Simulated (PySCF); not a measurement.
**C2H6BFN (SMILES NB[CH]CF) at UBP86/def2-SVP (density fitting)**

What is the vertical ionisation energy of C2H6BFN at UBP86/def2-SVP (density fitting)? The job is set up through a Python script.

Program for the calculation: PySCF 2.14.0.

2 further runs of the same task are left out: 2 set aside as unsound or not needed.

## 1. The structure to begin with

The species is C2H6BFN (11 atoms), meant as a doublet with charge 0. As SMILES, `NB[CH]CF`. The coordinates come from a GFN2-xTB relaxation. This is one conformer, not always the lowest.

Bond lengths: N1–B2 1.399 Å, B2–C3 1.519 Å, C3–C4 1.476 Å, C4–F5 1.373 Å, N1–H6 1.005 Å, N1–H7 1.006 Å, B2–H8 1.170 Å, C3–H9 1.084 Å, C4–H10 1.103 Å, C4–H11 1.103 Å. Some angles: N1–B2–C3 118.1°, B2–C3–C4 126.8°, C3–C4–F5 113.7°, N1–B2–H8 118.9°, C3–B2–H8 122.9°, B2–N1–H6 123.7°, B2–N1–H7 123.2°, B2–C3–H9 121.8°, C4–C3–H9 111.5°, C3–C4–H10 111.6°.

## 2. A single-point energy at UBP86/def2-SVP (density fitting)

start.xyz reads:

```xyz
11

N     -1.970380    -0.318980     0.723670
B     -0.732840    -0.634710     0.151520
C      0.290140     0.477700    -0.002220
C      1.641350     0.360680    -0.584460
F      1.938190    -0.898870    -1.044160
H     -2.704680    -0.989300     0.867430
H     -2.214550     0.606480     1.033650
H     -0.529550    -1.736470    -0.184960
H      0.087320     1.489080     0.330380
H      1.772270     1.037720    -1.445380
H      2.422720     0.606660     0.154530
```

job.py reads:

```python
# NB[CH]CF
from pyscf import gto, dft
from pyscf import df

mol = gto.M(
    atom='start.xyz',
    charge=0,
    verbose=3,
    max_memory=1860,
    basis='def2-svp',
    spin=1,
)

mf = dft.UKS(mol, xc='bp86')
mf = mf.density_fit(auxbasis=df.aug_etb(mol, beta=2.0))
mf.grids.level = 4
mf.conv_tol = 1e-10
mf.kernel()
if not mf.converged:
    mf = mf.newton().run(mf.mo_coeff, mf.mo_occ)

etot = mf.e_tot
print(f'total energy: {etot:.8f} hartree')
```

Launch:

```console
$ OMP_NUM_THREADS=1 python job.py
```

Log:

```text
converged SCF energy = -259.048602033952  <S^2> = 0.75338388  2S+1 = 2.003381
total energy: -259.04860203 hartree
```

It took 41 s on 1 thread of Arm Neoverse V1, shared host; peak memory 0.45 GiB.

## 3. The singlet cation

job.py reads:

```python
from pyscf import gto, dft
from pyscf import df

mol = gto.Mole()
mol.atom = '''
N     -1.970380    -0.318980     0.723670
B     -0.732840    -0.634710     0.151520
C      0.290140     0.477700    -0.002220
C      1.641350     0.360680    -0.584460
F      1.938190    -0.898870    -1.044160
H     -2.704680    -0.989300     0.867430
H     -2.214550     0.606480     1.033650
H     -0.529550    -1.736470    -0.184960
H      0.087320     1.489080     0.330380
H      1.772270     1.037720    -1.445380
H      2.422720     0.606660     0.154530
'''
mol.max_memory = 1860
mol.verbose = 3
mol.basis = 'def2-svp'
mol.charge = 1
mol.build()

calc0 = dft.RKS(mol, xc='bp86')
calc0 = calc0.density_fit(auxbasis=df.aug_etb(mol, beta=2.0))
calc0.grids.level = 4
calc0.conv_tol = 1e-10
calc0.kernel()
if not calc0.converged:
    calc0 = calc0.newton().run(calc0.mo_coeff, calc0.mo_occ)

e_final = calc0.e_tot
print('Final energy', e_final)
```

Launch:

```console
$ OMP_NUM_THREADS=1 python job.py
```

Log:

```text
converged SCF energy = -258.74934943399
Final energy -258.74934943399046
```

Run time: 26 s. Hardware: 1 thread of Arm Neoverse V1, shared host; peak memory 0.42 GiB.

## 4. Results

Level: UBP86/def2-SVP (density fitting).

```
                                           quantity          value
                      doublet C2H6BFN: total energy  -259.04860 Eh
                     doublet C2H6BFN: dipole moment         3.12 D
doublet C2H6BFN: HOMO energy (highest over α and β)       -4.86 eV
 doublet C2H6BFN: LUMO energy (lowest over α and β)       -3.33 eV
                              doublet C2H6BFN: ⟨S²⟩          0.753
                       singlet cation: total energy  -258.74935 Eh
                        singlet cation: HOMO energy      -13.48 eV
                        singlet cation: LUMO energy      -11.31 eV
                      singlet cation: HOMO–LUMO gap        2.17 eV
 vertical ionisation energy (to the singlet cation)       8.143 eV
```

In words: The vertical ionisation energy comes to 8.14 eV (188 kcal/mol). Only the singlet of the ionised species was computed; a triplet could lie lower. Mulliken charges (doublet C2H6BFN) run from -0.23 on F5 to +0.25 on C4.
